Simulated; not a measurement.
# CrWN2: properties of a relaxed candidate, part 2 of 3

This session takes a relaxed cell of CrWN2 and sets out to compute bands, density of states and charges, tighten the relaxation and test it by its phonons.

DFT PBE, scalar-relativistic, plane waves, PAW.

## Step 4: Relaxing to 0.001 eV/Å, on the response runs' mesh and smearing

File input.yaml:

```yaml
crystal:
  lattice:
    - [4.8820033193, 0.0, -0.0030002355]
    - [0.0, 2.7951808466, 0.0]
    - [-0.0176710946, 0.0, 5.4299839797]
  atoms:
    - { symbol: Cr, position: [0.7777007874, 0.75, 0.4979343665] }
    - { symbol: Cr, position: [0.2222992126, 0.25, 0.5020656335] }
    - { symbol: W, position: [0.741558413, 0.75, 0.9985782919] }
    - { symbol: W, position: [0.258441587, 0.25, 0.0014217081] }
    - { symbol: "N", position: [0.0826700381, 0.75, 0.2596559571] }
    - { symbol: "N", position: [0.5849466383, 0.25, 0.2743660743] }
    - { symbol: "N", position: [0.9173299619, 0.25, 0.7403440429] }
    - { symbol: "N", position: [0.4150533617, 0.75, 0.7256339257] }
basis:
  ecutwfc: 420
kpoints:
  mp_grid: { grid: [8, 16, 8] }
hamiltonian:
  xc: pbe
scf:
  occupations: { method: fermi_dirac, width: 0.15 }
output:
  forces: true
  stress: true
  eigenvalues: true
relax:
  adjacent_minimum: "off"
  f_tol: 0.001
  max_steps: 60
  cell: { stress_tol: 0.01 }
```

Launch:

```bash
$ dft run input.yaml --threads 4 --pin off --max-ram 8192MiB --backend cpu --events-out ev --progress --plain --runs-dir out
```

What it wrote:

```text
Warning: RAYON_NUM_THREADS=4 ignored (pool sized by the plan → 4); use --threads N
band count auto-derived: 47 (N_el = 76.0; filled up to band 38; 46 by the electrons, moments and atoms)
[... 10 set-up lines as earlier in the session ...]
Crystal: 8 atoms, lattice volume = 74.098 Å³
Basis set: ecut = 420 eV, 1451 PW (Γ), exchange–correlation on 72×40×80 points (8 copies of the dense FFT grid, shifted against one another)
Bands: 47, of which v1, the nominal top of the filled ones, is band 38 counted from 1 (37 counted from 0)
[... 2 set-up lines as earlier in the session ...]
k-points: 306 of 1024
[... 10 set-up lines as earlier in the session ...]
SCF iter   1: F=—  HF=-29064.027759 eV  |F-HF|=—  |Δ(HF+E_count)|=         —  Δρ=1.34e-2  dr2=1.99e-1  ethr=1.77e-3  ⟨swp⟩=5.5  Hψ=56015  notcnv=0
preconditioner: auto → Kerker (q_TF=auto, 2.740 Å⁻¹)  [metal: Δε(μ)=0.004 eV  Ē_g=8.362 eV  σ=0.150 eV  W_gap=0.01  n_scr=26 (ndim 8)  ℏωp=28.6 eV  f_vac=0.000  D(μ)=4.29/eV (n_scr^D=42)]
SCF iter   2: F=—  HF=-29064.017717 eV  |F-HF|=—  |Δ(HF+E_count)|=   1.00e-2  Δρ=6.56e-3  dr2=5.57e-2  ethr=2.62e-4  ⟨swp⟩=1.0  Hψ=16830  notcnv=0
SCF iter   3: F=—  HF=-29064.014338 eV  |F-HF|=—  |Δ(HF+E_count)|=   3.38e-3  Δρ=9.30e-4  dr2=1.21e-3  ethr=7.33e-5  ⟨swp⟩=1.0  Hψ=14392  notcnv=0
SCF iter   4: F=—  HF=-29064.014246 eV  |F-HF|=—  |Δ(HF+E_count)|=   9.13e-5  Δρ=2.95e-4  dr2=6.86e-5  ethr=1.59e-6  ⟨swp⟩=2.0  Hψ=19382  notcnv=0
SCF iter   5: F=—  HF=-29064.014334 eV  |F-HF|=—  |Δ(HF+E_count)|=   8.74e-5  Δρ=9.25e-5  dr2=9.43e-6  ethr=9.03e-8  ⟨swp⟩=2.6  Hψ=23102  notcnv=0
SCF iter   6: F=—  HF=-29064.014332 eV  |F-HF|=—  |Δ(HF+E_count)|=   1.43e-6  Δρ=3.95e-5  dr2=2.13e-6  ethr=1.24e-8  ⟨swp⟩=2.1  Hψ=19901  notcnv=0
SCF iter   7: F=—  HF=-29064.014332 eV  |F-HF|=—  |Δ(HF+E_count)|=   7.27e-8  Δρ=1.35e-5  dr2=1.46e-7  ethr=2.80e-9  ⟨swp⟩=2.3  Hψ=18843  notcnv=0
SCF iter   8: F=-29064.014332 eV  HF=-29064.014332 eV  |F-HF|=1.02e-8  |Δ(HF+E_count)|=   1.41e-8  Δρ=3.70e-6  dr2=1.71e-8  ethr=1.32e-10  ⟨swp⟩=4.6  Hψ=47634  notcnv=0
SCF 1 converged in 8 iterations: F = -29064.014332 eV  dr2 = 1.71e-8
relax step   1: F+E_penalty+E_count = -29064.01433230 eV  Δ(F+E_penalty+E_count) = +0.000e0 eV  max|allowed force component| = 1.218e-1 eV/Å  Δτ_max = 0.0000 Å  P = +0.561 GPa  Ω = 74.098 Å³  (8 SCF iters, dr2 threshold 1.00e-7 eV, accepted)
Crystal: 8 atoms, lattice volume = 74.201 Å³
Basis set: ecut = 420 eV, 1453 PW (Γ), exchange–correlation on 72×40×80 points (8 copies of the dense FFT grid, shifted against one another)
Initial density: handed on by an earlier stage of this run
Initial wavefunctions: those handed on with the density
iter 1 solved again at ethr=1.49e-6 eV; its pass at ethr=3.10e-3 eV (dr2=1.13e-3 eV) is discarded
SCF iter   1: F=—  HF=-29064.015326 eV  |F-HF|=—  |Δ(HF+E_count)|=         —  Δρ=9.49e-4  dr2=1.05e-3  ethr=1.49e-6  ⟨swp⟩=2.0  Hψ=63433  notcnv=0
preconditioner: auto → Kerker (q_TF=auto, 2.739 Å⁻¹)  [metal: Δε(μ)=0.004 eV  Ē_g=8.304 eV  σ=0.150 eV  W_gap=0.01  n_scr=26 (ndim 8)  ℏωp=28.6 eV  f_vac=0.000  D(μ)=4.44/eV (n_scr^D=42)]
SCF iter   2: F=—  HF=-29064.015215 eV  |F-HF|=—  |Δ(HF+E_count)|=   1.11e-4  Δρ=5.02e-4  dr2=3.55e-4  ethr=1.39e-6  ⟨swp⟩=1.0  Hψ=14383  notcnv=0
SCF iter   3: F=—  HF=-29064.015238 eV  |F-HF|=—  |Δ(HF+E_count)|=   2.24e-5  Δρ=1.08e-4  dr2=3.12e-5  ethr=4.67e-7  ⟨swp⟩=2.2  Hψ=19080  notcnv=0
SCF iter   4: F=—  HF=-29064.015231 eV  |F-HF|=—  |Δ(HF+E_count)|=   6.43e-6  Δρ=4.18e-5  dr2=1.43e-6  ethr=4.10e-8  ⟨swp⟩=2.0  Hψ=19671  notcnv=0
iter 5 did not close the SCF: its close was put off for the readings that it lacked (scf_convergence_deferred on its scf_iter line)
SCF iter   5: F=-29064.015231 eV  HF=-29064.015231 eV  |F-HF|=8.47e-8  |Δ(HF+E_count)|=   2.01e-7  Δρ=1.14e-5  dr2=1.21e-7  ethr=1.88e-9  ⟨swp⟩=2.0  Hψ=19913  notcnv=0
SCF iter   6: F=-29064.015231 eV  HF=-29064.015231 eV  |F-HF|=7.46e-9  |Δ(HF+E_count)|=   2.32e-8  Δρ=3.76e-6  dr2=1.49e-8  ethr=1.59e-10  ⟨swp⟩=2.2  Hψ=43483  notcnv=0
SCF 2 converged in 6 iterations: F = -29064.015231 eV  dr2 = 1.49e-8
relax step   2: F+E_penalty+E_count = -29064.01523101 eV  Δ(F+E_penalty+E_count) = -8.987e-4 eV  max|allowed force component| = 7.354e-2 eV/Å  Δτ_max = 0.0038 Å  P = +0.088 GPa  Ω = 74.201 Å³  energy of the carried Pulay correction = -3.669e-4 eV  (6 SCF iters, dr2 threshold 8.00e-7 eV, accepted)
Crystal: 8 atoms, lattice volume = 74.220 Å³
iter 1 solved again at ethr=9.24e-7 eV; its pass at ethr=3.10e-3 eV (dr2=7.02e-4 eV) is discarded
SCF iter   1: F=—  HF=-29064.015605 eV  |F-HF|=—  |Δ(HF+E_count)|=         —  Δρ=7.64e-4  dr2=6.11e-4  ethr=9.24e-7  ⟨swp⟩=1.6  Hψ=55122  notcnv=0
preconditioner: auto → Kerker (q_TF=auto, 2.739 Å⁻¹)  [metal: Δε(μ)=0.004 eV  Ē_g=8.302 eV  σ=0.150 eV  W_gap=0.01  n_scr=26 (ndim 8)  ℏωp=28.6 eV  f_vac=0.000  D(μ)=4.47/eV (n_scr^D=42)]
SCF iter   2: F=—  HF=-29064.015554 eV  |F-HF|=—  |Δ(HF+E_count)|=   5.10e-5  Δρ=4.22e-4  dr2=2.37e-4  ethr=8.05e-7  ⟨swp⟩=1.0  Hψ=14383  notcnv=0
SCF iter   3: F=—  HF=-29064.015600 eV  |F-HF|=—  |Δ(HF+E_count)|=   4.63e-5  Δρ=7.15e-5  dr2=1.49e-5  ethr=3.11e-7  ⟨swp⟩=2.3  Hψ=19840  notcnv=0
SCF iter   4: F=—  HF=-29064.015597 eV  |F-HF|=—  |Δ(HF+E_count)|=   3.37e-6  Δρ=3.37e-5  dr2=9.33e-7  ethr=1.95e-8  ⟨swp⟩=2.0  Hψ=19755  notcnv=0
iter 5 did not close the SCF: its close was put off for the readings that it lacked (scf_convergence_deferred on its scf_iter line)
SCF iter   5: F=-29064.015597 eV  HF=-29064.015597 eV  |F-HF|=4.85e-8  |Δ(HF+E_count)|=   9.29e-8  Δρ=9.36e-6  dr2=7.82e-8  ethr=1.23e-9  ⟨swp⟩=2.0  Hψ=19915  notcnv=0
SCF iter   6: F=-29064.015597 eV  HF=-29064.015597 eV  |F-HF|=4.70e-9  |Δ(HF+E_count)|=   1.40e-8  Δρ=3.07e-6  dr2=8.98e-9  ethr=1.03e-10  ⟨swp⟩=2.7  Hψ=45620  notcnv=0
SCF 3 converged in 6 iterations: F = -29064.015597 eV  dr2 = 8.98e-9
relax step   3: F+E_penalty+E_count = -29064.01559672 eV  Δ(F+E_penalty+E_count) = -3.657e-4 eV  max|allowed force component| = 2.896e-2 eV/Å  Δτ_max = 0.0029 Å  P = -0.005 GPa  Ω = 74.220 Å³  energy of the carried Pulay correction = -4.338e-4 eV  (6 SCF iters, dr2 threshold 3.38e-7 eV, accepted)
[... from here on, the SCF cycles and remarks between the steps are left out ...]
relax step   4: F+E_penalty+E_count = -29064.01571327 eV  Δ(F+E_penalty+E_count) = -1.166e-4 eV  max|allowed force component| = 1.307e-2 eV/Å  Δτ_max = 0.0017 Å  P = -0.026 GPa  Ω = 74.223 Å³  energy of the carried Pulay correction = -4.429e-4 eV  (6 SCF iters, dr2 threshold 5.24e-8 eV, accepted)
relax step   5: F+E_penalty+E_count = -29064.01584297 eV  Δ(F+E_penalty+E_count) = -1.297e-4 eV  max|allowed force component| = 1.469e-2 eV/Å  Δτ_max = 0.0030 Å  P = +0.102 GPa  Ω = 74.174 Å³  energy of the carried Pulay correction = -2.717e-4 eV  (6 SCF iters, dr2 threshold 1.07e-8 eV, rejected (line search))
relax step   6: F+E_penalty+E_count = -29064.01577931 eV  Δ(F+E_penalty+E_count) = -6.604e-5 eV  max|allowed force component| = 2.667e-3 eV/Å  Δτ_max = 0.0013 Å  P = -0.030 GPa  Ω = 74.214 Å³  energy of the carried Pulay correction = -4.131e-4 eV  (9 SCF iters, accepted)
relax step   7: F+E_penalty+E_count = -29064.01582988 eV  Δ(F+E_penalty+E_count) = -5.057e-5 eV  max|allowed force component| = 4.922e-3 eV/Å  Δτ_max = 0.0011 Å  P = +0.045 GPa  Ω = 74.199 Å³  energy of the carried Pulay correction = -3.574e-4 eV  (6 SCF iters, dr2 threshold 7.39e-9 eV, rejected (line search))
relax step   8: F+E_penalty+E_count = -29064.01580600 eV  Δ(F+E_penalty+E_count) = -2.669e-5 eV  max|allowed force component| = 2.748e-4 eV/Å  Δτ_max = 0.0004 Å  P = +0.001 GPa  Ω = 74.208 Å³  energy of the carried Pulay correction = -3.895e-4 eV  (7 SCF iters, accepted)
relax step   9: F+E_penalty+E_count = -29064.01618136 eV  Δ(F+E_penalty+E_count) = -3.754e-4 eV  max|allowed force component| = 2.746e-4 eV/Å  Δτ_max = 0.0000 Å  P = +0.009 GPa  Ω = 74.208 Å³  stress off target by 1.49e-2 GPa  SCF on the basis re-selected at this cell (its energy is not comparable with the rows above)  (10 SCF iters)
relax step  10: F+E_penalty+E_count = -29064.01617206 eV  Δ(F+E_penalty+E_count) = +9.301e-6 eV  max|allowed force component| = 2.593e-4 eV/Å  Δτ_max = 0.0000 Å  P = -0.004 GPa  Ω = 74.210 Å³  energy of the carried Pulay correction = -9.426e-6 eV  (8 SCF iters, dr2 threshold 5.53e-10 eV, accepted)
iter 1 solved again at ethr=4.57e-7 eV; its pass at ethr=3.10e-3 eV (dr2=3.47e-4 eV) is discarded
SCF iter   1: F=—  HF=-29064.016082 eV  |F-HF|=—  |Δ(HF+E_count)|=         —  Δρ=2.04e-6  dr2=2.06e-9  ethr=4.57e-7  ⟨swp⟩=2.5  Hψ=86823  notcnv=0
eigensolver tolerance schedule: the retry pair's looser diagonalisation over-reported the residual by 168555.05 of it (diagonalisation noise at an unbounded share of the residual, at the tolerance the schedule requests for it); recorded, not acted on — ethr = c·dr2/N_el stays at c = 1.0e-1
SCF iter   2: F=—  HF=-29064.016180 eV  |F-HF|=—  |Δ(HF+E_count)|=   9.76e-5  Δρ=1.05e-6  dr2=7.15e-10  ethr=2.71e-12  ⟨swp⟩=4.5  Hψ=42315  notcnv=0
SCF iter   3: F=—  HF=-29064.016180 eV  |F-HF|=—  |Δ(HF+E_count)|=  5.09e-11  Δρ=6.44e-7  dr2=2.21e-10  ethr=1.00e-12  ⟨swp⟩=1.0  Hψ=14386  notcnv=0
SCF iter   4: F=—  HF=-29064.016180 eV  |F-HF|=—  |Δ(HF+E_count)|=  7.28e-12  Δρ=3.43e-7  dr2=5.76e-11  ethr=1.00e-12  ⟨swp⟩=1.0  Hψ=14382  notcnv=0
SCF iter   5: F=—  HF=-29064.016180 eV  |F-HF|=—  |Δ(HF+E_count)|=    0.00e0  Δρ=1.66e-7  dr2=1.34e-11  ethr=1.00e-12  ⟨swp⟩=1.0  Hψ=14382  notcnv=0
SCF iter   6: F=—  HF=-29064.016180 eV  |F-HF|=—  |Δ(HF+E_count)|=  7.28e-12  Δρ=1.34e-7  dr2=1.03e-11  ethr=1.00e-12  ⟨swp⟩=1.0  Hψ=14382  notcnv=0
SCF iter   7: F=—  HF=-29064.016180 eV  |F-HF|=—  |Δ(HF+E_count)|=  7.28e-12  Δρ=9.28e-8  dr2=4.58e-12  ethr=1.00e-12  ⟨swp⟩=1.0  Hψ=14382  notcnv=0
iter 8 did not close the SCF: its close was put off for the readings that it lacked (scf_convergence_deferred on its scf_iter line)
SCF iter   8: F=-29064.016180 eV  HF=-29064.016180 eV  |F-HF|=1.09e-11  |Δ(HF+E_count)|=  7.28e-12  Δρ=2.93e-8  dr2=5.23e-13  ethr=1.00e-12  ⟨swp⟩=1.0  Hψ=14382  notcnv=0
iter 9 did not close the SCF: its close was put off for the readings that it lacked (scf_convergence_deferred on its scf_iter line)
SCF iter   9: F=-29064.016180 eV  HF=-29064.016180 eV  |F-HF|=7.28e-12  |Δ(HF+E_count)|=  1.46e-11  Δρ=1.59e-8  dr2=1.59e-13  ethr=1.00e-12  ⟨swp⟩=1.0  Hψ=14382  notcnv=0
iter 10 did not close the SCF: its close was put off for the readings that it lacked (scf_convergence_deferred on its scf_iter line)
SCF iter  10: F=-29064.016180 eV  HF=-29064.016180 eV  |F-HF|=3.64e-12  |Δ(HF+E_count)|=  1.46e-11  Δρ=1.79e-9  dr2=2.24e-15  ethr=1.00e-12  ⟨swp⟩=1.0  Hψ=14382  notcnv=0
iter 11 did not close the SCF: its close was put off for the readings that it lacked (scf_convergence_deferred on its scf_iter line)
SCF iter  11: F=-29064.016180 eV  HF=-29064.016180 eV  |F-HF|=1.46e-11  |Δ(HF+E_count)|=  7.28e-12  Δρ=8.99e-10  dr2=7.74e-16  ethr=1.00e-12  ⟨swp⟩=1.0  Hψ=14382  notcnv=0
SCF iter  12: F=-29064.016180 eV  HF=-29064.016180 eV  |F-HF|=7.28e-12  |Δ(HF+E_count)|=  7.28e-12  Δρ=2.67e-10  dr2=7.29e-17  ethr=1.00e-12  ⟨swp⟩=2.0  Hψ=34320  notcnv=0
SCF 11 converged in 12 iterations: F = -29064.016180 eV  dr2 = 7.29e-17
relax step  11: F+E_penalty+E_count = -29064.01617999 eV  Δ(F+E_penalty+E_count) = -7.933e-6 eV  max|allowed force component| = 2.590e-4 eV/Å  Δτ_max = 0.0000 Å  P = -0.004 GPa  Ω = 74.210 Å³  stress off target by 5.02e-3 GPa  SCF on the basis re-selected at this cell (its energy is not comparable with the rows above)  (12 SCF iters)
basis re-selected at this cell: Δ(F+E_penalty+E_count) = -7.933e-6 eV, ΔP = +0.000 GPa vs the last step (what re-selecting the basis moved, of the pressure what is left beyond the Pulay correction that the steps carried, after the strain that the cell walked since its last selection, with what the two solves' SCF thresholds leave and, on support functions, any second-order correction that the steps lacked; it is no measure of the basis error at this ecutwfc). This SCF's stress stands 5.02e-3 GPa from its target on what of the cell is left free (relax.cell.stress_tol is 1.00e-2 GPa) and its largest allowed force component is 2.59e-4 eV/Å (relax.f_tol is 1.00e-3 eV/Å): within both
SCF converged after 12 iterations
Free energy (F): -29064.016180 eV
Harris-Foulkes:  -29064.016180 eV  (|F-HF|=7.28e-12)
Internal energy: -29063.674545 eV  (E = F + TS)
E sigma→0 (E₀):  -29063.845363 eV
Entropy (-TS):   -0.341635 eV (-42.704 meV/atom)
Fermi energy:    20.471401 eV
--- Per-component energies (eV) ---
  E_band       = -326.646625
  E_kinetic    = 2119.707603
  E_local      = -4190.090295  (includes V_loc(G=0)·N_el)
  E_nonlocal   = 339.050756
  E_hartree    = 1676.164723
  E_xc         = -1057.129161
  E_vxc        = -1144.675380  (∫ρ·V_xc dr)
  E_paw        = -20022.825194  (= ΣΔE_a)
  E_vpaw       = -802.969671  (= ΣTr[D̂ρ^β])
  E_aug_tail   = 0.000916  (compensation charges beyond the density's cutoff)
  E_ewald      = -7928.553892
  E_smearing   = -0.341635  (= −TS)
  E_closure    = 0.000000  (closes the sum)
  Σ components = -29064.016180   (vs F -29064.016180, Δ=0.00e0)
--- Forces (eV/Å), atoms counted from 1 ---
  atom   1  Cr    -0.00003212    -0.00000000     0.00025896
  atom   2  Cr     0.00003212     0.00000000    -0.00025896
  atom   3  W     -0.00005351    -0.00000000    -0.00001706
  atom   4  W      0.00005351     0.00000000     0.00001706
  atom   5  N      0.00010267    -0.00000000    -0.00004236
  atom   6  N      0.00014415    -0.00000000    -0.00014661
  atom   7  N     -0.00010267     0.00000000     0.00004236
  atom   8  N     -0.00014415     0.00000000     0.00014661
  max |Σ_I F_I| component: 5.42e-20 eV/Å
--- Stress (GPa, compression-positive) ---
       -0.001854      -0.000000      -0.001375
       -0.000000      -0.004972      -0.000000
       -0.001375      -0.000000      -0.004422
  P = ⅓ Tr σ = -0.0037 GPa (-0.037 kbar)
--- Band table (eV; the first three rows and the last of 306) ---
  k-point 0: bands = ["-54.4788", "-54.3846", "-51.9989", "-51.9388", "-23.5214", "-23.4909", "-23.4436", "-23.2614", "-23.1597", "-23.1255", "-19.3304", "-18.9871", "-18.7751", "-18.4707", "-18.2225", "-18.2128", "2.1988", "3.9259", "4.7447", "5.3597", "10.8059", "11.0558", "12.6291", "14.2363", "14.5292", "15.0073", "15.0329", "15.6423", "15.9638", "15.9996", "17.1163", "17.4114", "18.1292", "18.4928", "18.5814", "18.9694", "19.0186", "19.4108", "19.5501", "21.0284", "21.2760", "21.4809", "21.6170", "21.8696", "21.8920", "23.1074", "24.3056"]
  k-point 1: bands = ["-54.4787", "-54.3846", "-51.9990", "-51.9388", "-23.5194", "-23.4908", "-23.4420", "-23.2614", "-23.1597", "-23.1255", "-19.3305", "-18.9909", "-18.7779", "-18.4708", "-18.2225", "-18.2128", "2.2690", "3.9440", "4.6275", "5.3206", "10.9802", "11.1295", "12.6536", "14.1616", "14.5961", "15.0720", "15.1019", "15.3839", "15.7050", "16.1794", "17.2083", "17.3641", "17.9391", "17.9793", "18.3301", "19.4255", "19.4350", "19.4670", "19.6325", "21.2385", "21.2928", "21.3545", "21.5386", "21.8875", "21.9111", "23.1378", "24.2970"]
  k-point 2: bands = ["-54.4787", "-54.3846", "-51.9991", "-51.9389", "-23.5145", "-23.4907", "-23.4381", "-23.2614", "-23.1596", "-23.1255", "-19.3308", "-18.9999", "-18.7848", "-18.4709", "-18.2226", "-18.2129", "2.4720", "3.9441", "4.3763", "5.2142", "11.3250", "11.4503", "12.7092", "13.9740", "14.7928", "14.8283", "15.2592", "15.2798", "15.3083", "16.4667", "16.7426", "17.3023", "17.3164", "17.8824", "18.4107", "19.5434", "19.6390", "19.9669", "19.9677", "20.8552", "21.2718", "21.4777", "21.7830", "22.0004", "22.0475", "23.2259", "24.1641"]
  k-point 305: bands = ["-54.3843", "-54.3843", "-51.9478", "-51.9478", "-23.5051", "-23.5051", "-23.4396", "-23.4396", "-23.2056", "-23.2056", "-19.3358", "-19.3358", "-18.7931", "-18.7931", "-18.4766", "-18.4766", "4.2451", "4.2451", "5.0813", "5.0813", "11.6870", "11.6870", "12.7867", "12.7867", "13.6345", "13.6345", "14.9287", "14.9287", "15.3089", "15.3089", "15.8302", "15.8302", "16.9364", "16.9364", "18.4484", "18.4484", "21.1414", "21.1414", "21.3671", "21.3671", "22.6903", "22.6903", "23.4408", "23.4408", "23.9367", "23.9367", "24.1003"]
--- Relaxed structure (9 steps of the walk, 7 accepted, 2 SCFs on fresh bases) ---
  F+E_penalty+E_count = -29064.01617999 eV   max|allowed force component| = 2.590e-4 eV/Å   (the final SCF, on the basis selected at the relaxed cell)
  cell:  # Å, volume = 74.2102 Å³
    - [4.882733295693891, 2.767569405623089e-19, -0.0017538330456115486]
    - [1.58370599169191e-19, 2.799630763634435, -1.3995854654082245e-19]
    - [-0.01628818717202204, -2.72887977286464e-19, 5.428755001507179]
  atoms:
    - { symbol: Cr, position: [0.7762498554301123, 0.75, 0.4984741724706506] }
    - { symbol: Cr, position: [0.22375014456988787, 0.25, 0.5015258275293494] }
    - { symbol: W, position: [0.7403784155071159, 0.75, 0.9990525825554402] }
    - { symbol: W, position: [0.259621584492884, 0.25, 0.000947417444560399] }
    - { symbol: N, position: [0.08241692758174257, 0.75, 0.25900192465450217] }
    - { symbol: N, position: [0.5849516243062602, 0.25, 0.27471463854003103] }
    - { symbol: N, position: [0.9175830724182572, 0.25, 0.740998075345498] }
    - { symbol: N, position: [0.41504837569373976, 0.75, 0.725285361459969] }
```

Wall time 6 min (4 threads of Arm Neoverse N1, shared host); peak memory 1 GiB.

Relaxation path:

```csv
step,E - E(step 1) (eV/cell),largest force component (eV/Å),pressure (GPa),volume (Å³)
1,0.0000,0.1218,0.56,74.10
2,-0.0009,0.0735,0.09,74.20
3,-0.0013,0.0290,-0.01,74.22
4,-0.0014,0.0131,-0.03,74.22
5,-0.0015,0.0147,0.10,74.17
6,-0.0014,0.0027,-0.03,74.21
7,-0.0015,0.0049,0.04,74.20
8,-0.0015,0.0003,0.00,74.21
9,-0.0018,0.0003,0.01,74.21
10,-0.0018,0.0003,0.00,74.21
11,-0.0018,0.0003,0.00,74.21
```

Step 1 is the start. Steps 9, 11 each repeat the geometry before them on a plane-wave basis chosen anew, so the energy can jump there without any move. Steps 5, 7 were tried and not accepted.

|  | before | after | change |
| --- | --- | --- | --- |
| a (Å) | 4.882 | 4.883 | 0.0 % |
| b (Å) | 2.795 | 2.800 | +0.2 % |
| c (Å) | 5.430 | 5.429 | 0.0 % |
| β (°) | 90.22 | 90.19 | 0.0 % |
| volume (Å³/atom) | 9.26 | 9.28 | +0.2 % |
| shortest distance (Å) | 1.976 | 1.984 | +0.4 % |
| space group (0.01 Å) | P2_1/m | P2_1/m | same |

Forces and stress were held to the start's 4 operations: a distortion of lower symmetry was not tested.

## Step 5: Changed: xc pbesol, ecutwfc left out

File input.yaml:

```yaml
crystal:
  lattice:
    - [4.8827332957, 0.0, -0.001753833]
    - [0.0, 2.7996307636, 0.0]
    - [-0.0162881872, 0.0, 5.4287550015]
  atoms:
    - { symbol: Cr, position: [0.7762498554, 0.75, 0.4984741725] }
    - { symbol: Cr, position: [0.2237501446, 0.25, 0.5015258275] }
    - { symbol: W, position: [0.7403784155, 0.75, 0.9990525826] }
    - { symbol: W, position: [0.2596215845, 0.25, 0.0009474174] }
    - { symbol: "N", position: [0.0824169276, 0.75, 0.2590019247] }
    - { symbol: "N", position: [0.5849516243, 0.25, 0.2747146385] }
    - { symbol: "N", position: [0.9175830724, 0.25, 0.7409980753] }
    - { symbol: "N", position: [0.4150483757, 0.75, 0.7252853615] }
kpoints:
  mp_grid: { grid: [8, 16, 8] }
hamiltonian:
  xc: pbesol
scf:
  occupations: { method: fermi_dirac, width: 0.15 }
output:
  forces: true
  eigenvalues: true
  stress: true
```

Launch:

```bash
$ dft run input.yaml --threads 4 --pin off --max-ram 8192MiB --backend cpu --events-out ev --progress --plain --runs-dir out
```

What it wrote, shortened:

```text
Warning: RAYON_NUM_THREADS=4 ignored (pool sized by the plan → 4); use --threads N
band count auto-derived: 47 (N_el = 76.0; filled up to band 38; 46 by the electrons, moments and atoms)
[...]
[... 3 set-up lines as earlier in the session ...]
[...]
  atom   5  N     -0.01247293    -0.00000000     0.01732889
  atom   6  N      0.01571610    -0.00000000    -0.05814291
  atom   7  N      0.01247293     0.00000000    -0.01732889
  atom   8  N     -0.01571610     0.00000000     0.05814291
[...]
--- Stress (GPa, compression-positive) ---
      -10.604674      -0.000000       0.023819
       -0.000000     -10.671880       0.000000
        0.023820       0.000000     -11.498269
  P = ⅓ Tr σ = -10.9249 GPa (-109.249 kbar)
--- Band table (eV; the first three rows and the last of 306) ---
[...]
```

Wall time 28 s (4 threads of Arm Neoverse N1, shared host); peak memory 0.97 GiB.

```
    run     ending   energy change  pressure (GPa)  gap (eV)  force (eV/Å)  cycles   time
 step 4  converged               -             0.0      0.00          0.00      84  6 min
variant  converged  not comparable           -10.9      0.00          0.06       8   28 s
```

Total energies don't compare across a change of functional; the pressure goes from 0.0 to -10.9 GPa and the largest force goes from 0.00 to 0.06 eV/Å. At this fixed cell a lower pressure means that this functional prefers a smaller volume than the reference.

(Part 2 of 3 ends here.)
